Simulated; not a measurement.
# B3Ir2: from a guess to a relaxed structure, part 3 of 3

Where does this trial cell of B3Ir2 go when cell and atoms are let free?

DFT PBE, scalar-relativistic, plane waves, PAW.

## Step 5: Full relaxation

The end of the coarse run is made exact in the group found at a tolerance of 0.06 Å and reduced to its primitive cell.

input.yaml reads:

```yaml
crystal:
  lattice:
    - [3.4588107295, 0.0, 0.0]
    - [-1.7294053648, 2.9954179586, 0.0]
    - [0.0, 0.0, 5.4642751703]
  atoms:
    - { symbol: B, position: [0.0, 0.0, 0.8372296785] }
    - { symbol: B, position: [0.0, 0.0, 0.1627703215] }
    - { symbol: B, position: [0.0, 0.0, 0.5] }
    - { symbol: Ir, position: [0.3333333333, 0.6666666667, 0.2573812475] }
    - { symbol: Ir, position: [0.3333333333, 0.6666666667, 0.7426187525] }
basis:
  ecutwfc: 420
kpoints:
  mp_grid: { grid: [12, 12, 8] }
hamiltonian:
  xc: pbe
scf:
  occupations: { method: gaussian, width: 0.1 }
output:
  forces: true
  stress: true
  eigenvalues: true
  write_density: true
  write_potential: true
  elf: true
  volumetric_format: npy
relax:
  adjacent_minimum: "off"
  f_tol: 0.01
  max_steps: 80
  cell: { stress_tol: 0.05 }
```

Command:

```bash
> dft run input.yaml --threads 1 --pin off --max-ram 2560MiB --backend cpu --events-out ev --progress --plain --runs-dir out
```

Output:

```text
Warning: RAYON_NUM_THREADS=1 ignored (pool sized by the plan → 1); use --threads N
Engine: dft, x86_64-unknown-linux-gnu
Pseudopotentials: kind: paw
Pseudopotential: B, paw, valence charge 3, recommended cutoff 420 eV (normal), B.paw
Pseudopotential: Ir, paw, valence charge 17, recommended cutoff 420 eV (normal), Ir.paw
Functional definition: PBE
  parameter kappa = 0.804
  parameter beta = 0.06672455060314922
  exchange = pbe_x(kappa = kappa, mu = beta*pi^2/3)
  correlation = pbe_c(beta = beta)
Crystal: 5 atoms, lattice volume = 56.613 Å³
Basis set: ecut = 420 eV, 1093 PW (Γ), exchange–correlation on 48×48×80 points (8 copies of the dense FFT grid, shifted against one another)
Bands: 27, of which v1, the nominal top of the filled ones, is band 22 counted from 1 (21 counted from 0)
Symmetry: 12 space group operations
Space group: P-6m2 (ITA 187), of the structure as read, at distance tolerance 3.8e-5 Å
k-points: 95 of 1152 (time reversal used)
Non-local potential: B, projectors of the file, l = 0: 2, l = 1: 2, l = 2: 1
Non-local potential: Ir, projectors of the file, l = 0: 3, l = 1: 2, l = 2: 2, l = 3: 1
PAW form: soft (Blöchl's): semilocal exchange-correlation on the pseudo side does not see the compensation charge
PAW one-centre angular grid: B, 110 points (default); XC on 64 Gauss nodes
PAW one-centre angular grid: Ir, 590 points (default); XC on 64 Gauss nodes
Initial density: superposition of atomic densities (neutral atoms: chi_scale 0, normalization atom), corrected by the library's trained network
Initial wavefunctions: pseudopotential atomic-orbital guess
Functional: x = pbe(κ = 0.804, μ = 0.2195149727645171), c = pbe(β = 0.06672455060314922)
SCF iter   1: F=—  HF=-24337.369912 eV  |F-HF|=—  |Δ(HF+E_count)|=         —  Δρ=1.22e-2  dr2=7.26e-2  ethr=1.77e-3  ⟨swp⟩=5.7  Hψ=10336  notcnv=0
preconditioner: auto → Kerker (q_TF=auto, 2.606 Å⁻¹)  [metal: Δε(μ)=0.033 eV  Ē_g=8.032 eV  σ=0.100 eV  W_gap=0.18  n_scr=22 (ndim 8)  ℏωp=25.6 eV  f_vac=0.003  D(μ)=1.27/eV (n_scr^D=2)]
SCF iter   2: F=—  HF=-24337.358891 eV  |F-HF|=—  |Δ(HF+E_count)|=   1.10e-2  Δρ=6.78e-3  dr2=2.55e-2  ethr=1.69e-4  ⟨swp⟩=1.0  Hψ=3325  notcnv=0
SCF iter   3: F=—  HF=-24337.353097 eV  |F-HF|=—  |Δ(HF+E_count)|=   5.79e-3  Δρ=1.01e-3  dr2=5.73e-4  ethr=5.93e-5  ⟨swp⟩=2.0  Hψ=3623  notcnv=0
SCF iter   4: F=—  HF=-24337.353063 eV  |F-HF|=—  |Δ(HF+E_count)|=   3.38e-5  Δρ=2.25e-4  dr2=4.61e-5  ethr=1.33e-6  ⟨swp⟩=2.0  Hψ=3591  notcnv=0
SCF iter   5: F=—  HF=-24337.353072 eV  |F-HF|=—  |Δ(HF+E_count)|=   9.24e-6  Δρ=7.00e-5  dr2=3.23e-6  ethr=1.07e-7  ⟨swp⟩=2.0  Hψ=3566  notcnv=0
SCF iter   6: F=—  HF=-24337.353073 eV  |F-HF|=—  |Δ(HF+E_count)|=   8.20e-7  Δρ=1.57e-5  dr2=1.79e-7  ethr=7.51e-9  ⟨swp⟩=2.1  Hψ=3626  notcnv=0
SCF iter   7: F=-24337.353073 eV  HF=-24337.353073 eV  |F-HF|=5.03e-9  |Δ(HF+E_count)|=   8.30e-8  Δρ=4.03e-6  dr2=1.20e-8  ethr=2.33e-10  ⟨swp⟩=10.6  Hψ=16852  notcnv=0
SCF 1 converged in 7 iterations: F = -24337.353073 eV  dr2 = 1.20e-8
relax step   1: F+E_penalty+E_count = -24337.35307296 eV  Δ(F+E_penalty+E_count) = +0.000e0 eV  max|allowed force component| = 3.618e-1 eV/Å  Δτ_max = 0.0000 Å  P = -0.093 GPa  Ω = 56.613 Å³  (7 SCF iters, dr2 threshold 1.00e-7 eV, accepted)
Crystal: 5 atoms, lattice volume = 56.670 Å³
Initial density: handed on by an earlier stage of this run
Initial wavefunctions: those handed on with the density
iter 1 solved again at ethr=2.50e-6 eV; its pass at ethr=3.10e-3 eV (dr2=1.07e-3 eV) is discarded
SCF iter   1: F=—  HF=-24337.358116 eV  |F-HF|=—  |Δ(HF+E_count)|=         —  Δρ=1.52e-3  dr2=1.11e-3  ethr=2.50e-6  ⟨swp⟩=2.2  Hψ=11338  notcnv=0
preconditioner: auto → Kerker (q_TF=auto, 2.606 Å⁻¹)  [metal: Δε(μ)=0.014 eV  Ē_g=8.038 eV  σ=0.100 eV  W_gap=0.08  n_scr=22 (ndim 8)  ℏωp=25.6 eV  f_vac=0.000  D(μ)=1.37/eV (n_scr^D=2)]
SCF iter   2: F=—  HF=-24337.357879 eV  |F-HF|=—  |Δ(HF+E_count)|=   2.37e-4  Δρ=8.54e-4  dr2=3.66e-4  ethr=2.50e-6  ⟨swp⟩=1.0  Hψ=2565  notcnv=0
SCF iter   3: F=—  HF=-24337.357761 eV  |F-HF|=—  |Δ(HF+E_count)|=   1.18e-4  Δρ=6.56e-5  dr2=2.51e-6  ethr=8.51e-7  ⟨swp⟩=2.0  Hψ=3581  notcnv=0
iter 4 did not close the SCF: its close was put off for the readings that it lacked (scf_convergence_deferred on its scf_iter line)
SCF iter   4: F=-24337.357760 eV  HF=-24337.357760 eV  |F-HF|=5.66e-8  |Δ(HF+E_count)|=   3.94e-7  Δρ=1.37e-5  dr2=1.21e-7  ethr=5.84e-9  ⟨swp⟩=2.0  Hψ=3847  notcnv=0
iter 5 did not close the SCF: its close was put off for the readings that it lacked (scf_convergence_deferred on its scf_iter line)
SCF iter   5: F=-24337.357760 eV  HF=-24337.357760 eV  |F-HF|=2.23e-9  |Δ(HF+E_count)|=   2.59e-9  Δρ=2.42e-6  dr2=7.19e-9  ethr=2.82e-10  ⟨swp⟩=2.2  Hψ=3533  notcnv=0
SCF iter   6: F=-24337.357760 eV  HF=-24337.357760 eV  |F-HF|=3.64e-11  |Δ(HF+E_count)|=  7.46e-10  Δρ=8.19e-7  dr2=7.49e-10  ethr=1.67e-11  ⟨swp⟩=5.9  Hψ=14338  notcnv=0
SCF 2 converged in 6 iterations: F = -24337.357760 eV  dr2 = 7.49e-10
relax step   2: F+E_penalty+E_count = -24337.35776044 eV  Δ(F+E_penalty+E_count) = -4.687e-3 eV  max|allowed force component| = 3.142e-1 eV/Å  Δτ_max = 0.0097 Å  P = -0.245 GPa  Ω = 56.670 Å³  energy of the carried Pulay correction = -5.969e-5 eV  (6 SCF iters, dr2 threshold 5.00e-7 eV, accepted)
Crystal: 5 atoms, lattice volume = 57.020 Å³
iter 1 solved again at ethr=1.09e-4 eV; its pass at ethr=3.10e-3 eV (dr2=4.67e-2 eV) is discarded
SCF iter   1: F=—  HF=-24337.371248 eV  |F-HF|=—  |Δ(HF+E_count)|=         —  Δρ=6.86e-3  dr2=4.80e-2  ethr=1.09e-4  ⟨swp⟩=1.3  Hψ=10271  notcnv=0
preconditioner: auto → Kerker (q_TF=auto, 2.603 Å⁻¹)  [metal: Δε(μ)=0.022 eV  Ē_g=8.027 eV  σ=0.100 eV  W_gap=0.12  n_scr=22 (ndim 8)  ℏωp=25.6 eV  f_vac=0.000  D(μ)=1.40/eV (n_scr^D=8)]
SCF iter   2: F=—  HF=-24337.362770 eV  |F-HF|=—  |Δ(HF+E_count)|=   8.48e-3  Δρ=3.87e-3  dr2=1.59e-2  ethr=1.09e-4  ⟨swp⟩=1.0  Hψ=2566  notcnv=0
SCF iter   3: F=—  HF=-24337.358314 eV  |F-HF|=—  |Δ(HF+E_count)|=   4.46e-3  Δρ=3.19e-4  dr2=8.15e-5  ethr=3.71e-5  ⟨swp⟩=2.0  Hψ=3450  notcnv=0
SCF iter   4: F=—  HF=-24337.358313 eV  |F-HF|=—  |Δ(HF+E_count)|=   1.41e-6  Δρ=9.40e-5  dr2=4.02e-6  ethr=1.90e-7  ⟨swp⟩=2.0  Hψ=3798  notcnv=0
iter 5 did not close the SCF: its close was put off for the readings that it lacked (scf_convergence_deferred on its scf_iter line)
SCF iter   5: F=-24337.358313 eV  HF=-24337.358313 eV  |F-HF|=6.98e-8  |Δ(HF+E_count)|=   4.61e-7  Δρ=1.44e-5  dr2=2.32e-7  ethr=9.34e-9  ⟨swp⟩=2.2  Hψ=3649  notcnv=0
SCF iter   6: F=-24337.358313 eV  HF=-24337.358313 eV  |F-HF|=2.50e-9  |Δ(HF+E_count)|=   1.43e-8  Δρ=4.26e-6  dr2=1.25e-8  ethr=5.40e-10  ⟨swp⟩=7.3  Hψ=17651  notcnv=0
SCF 3 converged in 6 iterations: F = -24337.358313 eV  dr2 = 1.25e-8
relax step   3: F+E_penalty+E_count = -24337.35831316 eV  Δ(F+E_penalty+E_count) = -5.527e-4 eV  max|allowed force component| = 2.364e-1 eV/Å  Δτ_max = 0.0349 Å  P = -0.707 GPa  Ω = 57.020 Å³  energy of the carried Pulay correction = -4.292e-4 eV  (6 SCF iters, dr2 threshold 5.00e-7 eV, accepted)
Crystal: 5 atoms, lattice volume = 56.753 Å³
iter 1 solved again at ethr=2.23e-5 eV; its pass at ethr=3.10e-3 eV (dr2=9.60e-3 eV) is discarded
SCF iter   1: F=—  HF=-24337.366063 eV  |F-HF|=—  |Δ(HF+E_count)|=         —  Δρ=3.06e-3  dr2=9.96e-3  ethr=2.23e-5  ⟨swp⟩=1.6  Hψ=10093  notcnv=0
preconditioner: auto → Kerker (q_TF=auto, 2.605 Å⁻¹)  [metal: Δε(μ)=0.064 eV  Ē_g=8.043 eV  σ=0.100 eV  W_gap=0.35  n_scr=22 (ndim 8)  ℏωp=25.6 eV  f_vac=0.000  D(μ)=1.32/eV (n_scr^D=2)]
SCF iter   2: F=—  HF=-24337.364381 eV  |F-HF|=—  |Δ(HF+E_count)|=   1.68e-3  Δρ=1.70e-3  dr2=3.25e-3  ethr=2.23e-5  ⟨swp⟩=1.0  Hψ=2566  notcnv=0
SCF iter   3: F=—  HF=-24337.363523 eV  |F-HF|=—  |Δ(HF+E_count)|=   8.58e-4  Δρ=1.56e-4  dr2=1.83e-5  ethr=7.55e-6  ⟨swp⟩=2.0  Hψ=3463  notcnv=0
SCF iter   4: F=—  HF=-24337.363530 eV  |F-HF|=—  |Δ(HF+E_count)|=   6.50e-6  Δρ=4.28e-5  dr2=9.25e-7  ethr=4.25e-8  ⟨swp⟩=2.0  Hψ=3749  notcnv=0
iter 5 did not close the SCF: its close was put off for the readings that it lacked (scf_convergence_deferred on its scf_iter line)
SCF iter   5: F=-24337.363530 eV  HF=-24337.363530 eV  |F-HF|=5.53e-10  |Δ(HF+E_count)|=   1.78e-7  Δρ=8.74e-6  dr2=7.37e-8  ethr=2.15e-9  ⟨swp⟩=2.2  Hψ=3606  notcnv=0
SCF iter   6: F=-24337.363530 eV  HF=-24337.363530 eV  |F-HF|=1.11e-9  |Δ(HF+E_count)|=   1.78e-8  Δρ=2.58e-6  dr2=4.65e-9  ethr=1.71e-10  ⟨swp⟩=6.5  Hψ=16395  notcnv=0
SCF 4 converged in 6 iterations: F = -24337.363530 eV  dr2 = 4.65e-9
relax step   4: F+E_penalty+E_count = -24337.36352995 eV  Δ(F+E_penalty+E_count) = -5.217e-3 eV  max|allowed force component| = 1.126e-2 eV/Å  Δτ_max = 0.0151 Å  P = -0.053 GPa  Ω = 56.753 Å³  energy of the carried Pulay correction = -1.484e-4 eV  (6 SCF iters, dr2 threshold 5.00e-7 eV, accepted)
Crystal: 5 atoms, lattice volume = 56.737 Å³
iter 1 solved again at ethr=7.10e-8 eV; its pass at ethr=3.10e-3 eV (dr2=3.05e-5 eV) is discarded
SCF iter   1: F=—  HF=-24337.363559 eV  |F-HF|=—  |Δ(HF+E_count)|=         —  Δρ=1.78e-4  dr2=3.16e-5  ethr=7.10e-8  ⟨swp⟩=2.0  Hψ=10034  notcnv=0
preconditioner: auto → Kerker (q_TF=auto, 2.605 Å⁻¹)  [metal: Δε(μ)=0.056 eV  Ē_g=8.047 eV  σ=0.100 eV  W_gap=0.31  n_scr=22 (ndim 8)  ℏωp=25.6 eV  f_vac=0.000  D(μ)=1.29/eV (n_scr^D=2)]
SCF iter   2: F=—  HF=-24337.363564 eV  |F-HF|=—  |Δ(HF+E_count)|=   4.61e-6  Δρ=9.96e-5  dr2=1.02e-5  ethr=7.10e-8  ⟨swp⟩=1.0  Hψ=2566  notcnv=0
SCF iter   3: F=—  HF=-24337.363560 eV  |F-HF|=—  |Δ(HF+E_count)|=   3.21e-6  Δρ=8.28e-6  dr2=5.18e-8  ethr=2.37e-8  ⟨swp⟩=2.0  Hψ=3467  notcnv=0
iter 4 did not close the SCF: its close was put off for the readings that it lacked (scf_convergence_deferred on its scf_iter line)
SCF iter   4: F=-24337.363560 eV  HF=-24337.363560 eV  |F-HF|=4.11e-10  |Δ(HF+E_count)|=   4.12e-9  Δρ=2.51e-6  dr2=3.17e-9  ethr=1.20e-10  ⟨swp⟩=2.0  Hψ=3797  notcnv=0
iter 5 did not close the SCF: its close was put off for the readings that it lacked (scf_convergence_deferred on its scf_iter line)
SCF iter   5: F=-24337.363560 eV  HF=-24337.363560 eV  |F-HF|=1.46e-11  |Δ(HF+E_count)|=  8.73e-10  Δρ=4.94e-7  dr2=2.35e-10  ethr=7.38e-12  ⟨swp⟩=2.2  Hψ=3673  notcnv=0
SCF iter   6: F=-24337.363560 eV  HF=-24337.363560 eV  |F-HF|=7.28e-12  |Δ(HF+E_count)|=  6.55e-11  Δρ=1.67e-7  dr2=2.14e-11  ethr=1.00e-12  ⟨swp⟩=4.6  Hψ=12463  notcnv=0
SCF 5 converged in 6 iterations: F = -24337.363560 eV  dr2 = 2.14e-11
relax step   5: F+E_penalty+E_count = -24337.36356030 eV  Δ(F+E_penalty+E_count) = -3.035e-5 eV  max|allowed force component| = 1.243e-3 eV/Å  Δτ_max = 0.0009 Å  P = -0.010 GPa  Ω = 56.737 Å³  energy of the carried Pulay correction = -1.313e-4 eV  (6 SCF iters, accepted)
Initial wavefunctions: pseudopotential atomic-orbital guess (no wavefunctions were taken with the density)
iter 1 solved again at ethr=7.63e-8 eV; its pass at ethr=3.10e-3 eV (dr2=3.28e-5 eV) is discarded
SCF iter   1: F=—  HF=-24337.363669 eV  |F-HF|=—  |Δ(HF+E_count)|=         —  Δρ=7.80e-5  dr2=7.89e-8  ethr=7.63e-8  ⟨swp⟩=3.7  Hψ=17519  notcnv=0
preconditioner: auto → Kerker (q_TF=auto, 2.605 Å⁻¹)  [metal: Δε(μ)=0.055 eV  Ē_g=8.047 eV  σ=0.100 eV  W_gap=0.30  n_scr=22 (ndim 8)  ℏωp=25.6 eV  f_vac=0.000  D(μ)=1.29/eV (n_scr^D=2)]
SCF iter   2: F=—  HF=-24337.363691 eV  |F-HF|=—  |Δ(HF+E_count)|=   2.28e-5  Δρ=3.96e-5  dr2=2.02e-8  ethr=1.83e-10  ⟨swp⟩=2.0  Hψ=4257  notcnv=0
iter 3 did not close the SCF: its close was put off for the readings that it lacked (scf_convergence_deferred on its scf_iter line)
SCF iter   3: F=-24337.363697 eV  HF=-24337.363697 eV  |F-HF|=6.26e-10  |Δ(HF+E_count)|=   5.33e-6  Δρ=5.53e-7  dr2=4.06e-11  ethr=4.69e-11  ⟨swp⟩=1.0  Hψ=2565  notcnv=0
iter 4 did not close the SCF: its close was put off for the readings that it lacked (scf_convergence_deferred on its scf_iter line)
SCF iter   4: F=-24337.363697 eV  HF=-24337.363697 eV  |F-HF|=3.64e-12  |Δ(HF+E_count)|=  6.73e-10  Δρ=1.42e-7  dr2=4.85e-12  ethr=1.00e-12  ⟨swp⟩=1.8  Hψ=3416  notcnv=0
iter 5 did not close the SCF: its close was put off for the readings that it lacked (scf_convergence_deferred on its scf_iter line)
SCF iter   5: F=-24337.363697 eV  HF=-24337.363697 eV  |F-HF|=7.28e-12  |Δ(HF+E_count)|=  7.28e-12  Δρ=2.44e-8  dr2=1.45e-13  ethr=1.00e-12  ⟨swp⟩=1.0  Hψ=2565  notcnv=0
iter 6 did not close the SCF: its close was put off for the readings that it lacked (scf_convergence_deferred on its scf_iter line)
SCF iter   6: F=-24337.363697 eV  HF=-24337.363697 eV  |F-HF|=7.28e-12  |Δ(HF+E_count)|=  3.64e-12  Δρ=5.91e-9  dr2=3.21e-14  ethr=1.00e-12  ⟨swp⟩=1.0  Hψ=2565  notcnv=0
SCF iter   7: F=-24337.363697 eV  HF=-24337.363697 eV  |F-HF|=7.28e-12  |Δ(HF+E_count)|=  3.64e-12  Δρ=2.11e-9  dr2=5.04e-15  ethr=1.00e-12  ⟨swp⟩=3.1  Hψ=8286  notcnv=0
SCF 6 converged in 7 iterations: F = -24337.363697 eV  dr2 = 5.04e-15
relax step   6: F+E_penalty+E_count = -24337.36369681 eV  Δ(F+E_penalty+E_count) = -1.365e-4 eV  max|allowed force component| = 1.253e-3 eV/Å  Δτ_max = 0.0000 Å  P = -0.008 GPa  Ω = 56.737 Å³  stress off target by 9.15e-3 GPa  SCF on the basis re-selected at this cell (its energy is not comparable with the rows above)  (7 SCF iters)
basis re-selected at this cell: Δ(F+E_penalty+E_count) = -1.365e-4 eV, ΔP = +0.002 GPa vs the last step (what re-selecting the basis moved, of the pressure what is left beyond the Pulay correction that the steps carried, after the strain that the cell walked since its last selection, with what the two solves' SCF thresholds leave and, on support functions, any second-order correction that the steps lacked; it is no measure of the basis error at this ecutwfc). This SCF's stress stands 9.15e-3 GPa from its target on what of the cell is left free (relax.cell.stress_tol is 5.00e-2 GPa) and its largest allowed force component is 1.25e-3 eV/Å (relax.f_tol is 1.00e-2 eV/Å): within both
SCF converged after 7 iterations
Free energy (F): -24337.363697 eV
Harris-Foulkes:  -24337.363697 eV  (|F-HF|=7.28e-12)
Internal energy: -24337.357236 eV  (E = F + TS)
E sigma→0 (E₀):  -24337.360466 eV
Entropy (-TS):   -0.006461 eV (-1.292 meV/atom)
Fermi energy:    16.247143 eV
--- Per-component energies (eV) ---
  E_band       = -404.069660
  E_kinetic    = 1388.635150
  E_local      = -3408.697515  (includes V_loc(G=0)·N_el)
  E_nonlocal   = 181.623493
  E_hartree    = 1309.866191
  E_xc         = -630.603374
  E_vxc        = -712.327667  (∫ρ·V_xc dr)
  E_paw        = -18683.339591  (= ΣΔE_a)
  E_vpaw       = -473.035632  (= ΣTr[D̂ρ^β])
  E_aug_tail   = 0.000130  (compensation charges beyond the density's cutoff)
  E_ewald      = -4494.841720
  E_smearing   = -0.006461  (= −TS)
  E_closure    = 0.000000  (closes the sum)
  Σ components = -24337.363697   (vs F -24337.363697, Δ=0.00e0)
--- Forces (eV/Å), atoms counted from 1 ---
  atom   1  B     -0.00000000     0.00000000    -0.00125310
  atom   2  B     -0.00000000     0.00000000     0.00125310
  atom   3  B      0.00000000    -0.00000000     0.00000000
  atom   4  Ir    -0.00000000     0.00000000    -0.00039369
  atom   5  Ir    -0.00000000     0.00000000     0.00039369
  max |Σ_I F_I| component: 5.92e-16 eV/Å
--- Stress (GPa, compression-positive) ---
       -0.009154      -0.000000       0.000000
        0.000000      -0.009154       0.000000
        0.000000       0.000000      -0.006323
  P = ⅓ Tr σ = -0.0082 GPa (-0.082 kbar)
--- Band table (eV; the first three rows and the last of 95) ---
  k-point 0: bands = ["-76.4112", "-76.3896", "-33.4742", "-33.3788", "-33.3788", "-33.3387", "-33.3387", "-33.0643", "3.1797", "6.1116", "8.3746", "9.8400", "9.8400", "10.2903", "11.2375", "11.2375", "11.8830", "11.8830", "15.0480", "15.0480", "17.6851", "19.7218", "19.7974", "19.7974", "20.2508", "20.9114", "21.1102"]
  k-point 1: bands = ["-76.4105", "-76.3903", "-33.4599", "-33.3774", "-33.3774", "-33.3401", "-33.3401", "-33.0792", "3.2487", "5.8740", "8.6161", "9.8798", "9.8798", "10.3859", "11.1430", "11.1430", "11.9949", "11.9949", "14.8825", "14.8825", "17.2829", "19.2923", "19.8930", "19.8930", "20.5058", "20.9877", "21.2385"]
  k-point 2: bands = ["-76.4084", "-76.3924", "-33.4196", "-33.3734", "-33.3734", "-33.3441", "-33.3441", "-33.1212", "3.4500", "5.3674", "9.1038", "9.9960", "9.9960", "10.6490", "10.9310", "10.9310", "12.2648", "12.2648", "14.4659", "14.4659", "16.4469", "18.5415", "20.1116", "20.1116", "20.7759", "21.1324", "21.5659"]
  k-point 94: bands = ["-76.4026", "-76.3958", "-33.3985", "-33.3952", "-33.3876", "-33.3841", "-33.3167", "-33.2160", "5.9348", "6.4243", "9.8940", "10.5054", "10.7905", "10.8821", "11.2958", "11.6082", "12.5172", "12.9443", "12.9449", "13.2540", "14.4912", "16.1820", "16.3944", "16.6159", "16.8017", "21.2989", "21.7042"]
--- Relaxed structure (5 steps of the walk, 5 accepted, 1 SCFs on fresh bases) ---
  F+E_penalty+E_count = -24337.36369681 eV   max|allowed force component| = 1.253e-3 eV/Å   (the final SCF, on the basis selected at the relaxed cell)
  cell:  # Å, volume = 56.7372 Å³
    - [3.4653335426731178, 2.892184469076801e-11, 0.0]
    - [-1.7326667713616062, 3.001066880526785, 0.0]
    - [0.0, 0.0, 5.455661299274728]
  atoms:
    - { symbol: B, position: [-6.162975822039155e-33, -2.9605947322906697e-17, 0.8328050299470348] }
    - { symbol: B, position: [-6.162975822039155e-33, -2.9605947322906697e-17, 0.16719497005296535] }
    - { symbol: B, position: [-3.0814879110195774e-33, -2.960594732290669e-17, 0.5] }
    - { symbol: Ir, position: [0.3333333333333333, 0.6666666666666667, 0.25573734348694543] }
    - { symbol: Ir, position: [0.3333333333333333, 0.6666666666666667, 0.7442626565130548] }
```

It took 40 s on 1 thread of Intel Xeon 6975P-C (Granite Rapids), shared host; peak memory 0.49 GiB.

Step by step:

```csv
step,energy from step 1 (eV/cell),largest force component (eV/Å),pressure (GPa),volume (Å³)
1,0.0000,0.3618,-0.09,56.61
2,-0.0047,0.3142,-0.25,56.67
3,-0.0052,0.2364,-0.71,57.02
4,-0.0105,0.0113,-0.05,56.75
5,-0.0105,0.0012,-0.01,56.74
6,-0.0106,0.0013,-0.01,56.74
```

Step 1 is the start. Step 6 repeats the geometry before it on a plane-wave basis chosen anew for that cell, so its energy need not be comparable with the rows above.

|  | before | after | change |
| --- | --- | --- | --- |
| a (Å) | 3.459 | 3.465 | +0.2 % |
| b (Å) | 3.459 | 3.465 | +0.2 % |
| c (Å) | 5.464 | 5.456 | -0.2 % |
| volume (Å³/atom) | 11.32 | 11.35 | +0.2 % |
| shortest distance (Å) | 1.779 | 1.816 | +2.1 % |
| space group (0.01 Å) | P-6m2 | P-6m2 | same |

Forces and stress were held to the start's 12 operations: a distortion of lower symmetry was not tested.

Density in a lattice plane of the grid's cell (edges 3.47 and 5.46 Å, at 1.000 of the third edge), which holds B.

Ten even steps from ' ' (0.14 e/Å³) to '@' (0.74 e/Å³):
```
%%%%**==::..          ..::==**%%
##%%%%**==::::......::::==**%%%%
::++@@%%**==============**%%@@++
==##@@@@##****######****##@@@@##
@@@@@@##****##%%@@%%##****##@@@@
@@%%##**++++++######++++++**##%%
@@%%##++==----======----==++##%%
@@@@##++--::::::::::::::--++##@@
**####++--::..........::--++####
..==****--::..      ..::--****==
**####++--::..........::--++####
@@@@##++--::::::::::::::--++##@@
@@%%##++==----======----==++##%%
@@%%##**++++++######++++++**##%%
@@@@@@##****##%%@@%%##****##@@@@
==##@@@@##****######****##@@@@##
::++@@%%**==============**%%@@++
##%%%%**==::::......::::==**%%%%
%%%%**==::..          ..::==**%%
%%##++--..              ..--++##
```
Columns run along the first of these edges and rows up along the second, over one cell in 16 and 20 even steps from the bottom left corner. Atoms in the plane (fractional): B at (1.00, 0.83), B at (1.00, 0.17), B at (1.00, 0.50).

ELF in the same plane.

Ten even steps from '0' (0.01) to '9' (0.82):
```
8876532222235678
2357653222356753
0037754333457730
0047753333357740
3467643333346764
7776532232235677
9886532222235688
6777643222346777
1246653323356642
0025654323456520
1246653323356642
6777643222346777
9886532222235688
7776532232235677
3467643333346764
0047753333357740
0037754333457730
2357653222356753
8876532222235678
9986432212234689
```
Columns run along the first of these edges and rows up along the second, over one cell in 16 and 20 even steps from the bottom left corner. Atoms in the plane (fractional): B at (1.00, 0.83), B at (1.00, 0.17), B at (1.00, 0.50).

Both are smooth fields of the valence electrons: close to the nuclei they are not physical.

The highest ELF values outside the cores: 0.82 on the B–B line, 0.9 Å from B; 0.75 on the B–Ir line, 0.7 Å from B; 0.68 beside B, off the lines to its neighbours, 0.8 Å from B.

## Step 6: Outcome

The summary covers parts 1 to 3. Changes of volume or cell count from the first structure of part 1.

```
                              quantity                                                                       value
symmetry at the end (tolerance 0.05 Å)                                                 space group P-6m2 (No. 187)
                     conventional cell  a = 3.465 Å, b = 3.465 Å, c = 5.456 Å, α = 90.00°, β = 90.00°, γ = 120.00°
                                volume                                                               11.35 Å³/atom
              energy over the elements                                                               +0.20 eV/atom
                       gap on the mesh                                                                none (metal)
```

In words: The space group P-6m2 (No. 187) is kept, and the volume per atom grows by 8.6 % from the first guess. The formation energy is positive, so the separate elements lie lower. No finished test with a distortion of lower symmetry is shown, so the end may be a saddle point. Spin-orbit coupling is left out for Ir. Where forces pass 15 eV/Å atoms stand far too close, the PAW spheres overlap strongly and those numbers are rough. Other magnetic orders were not searched.
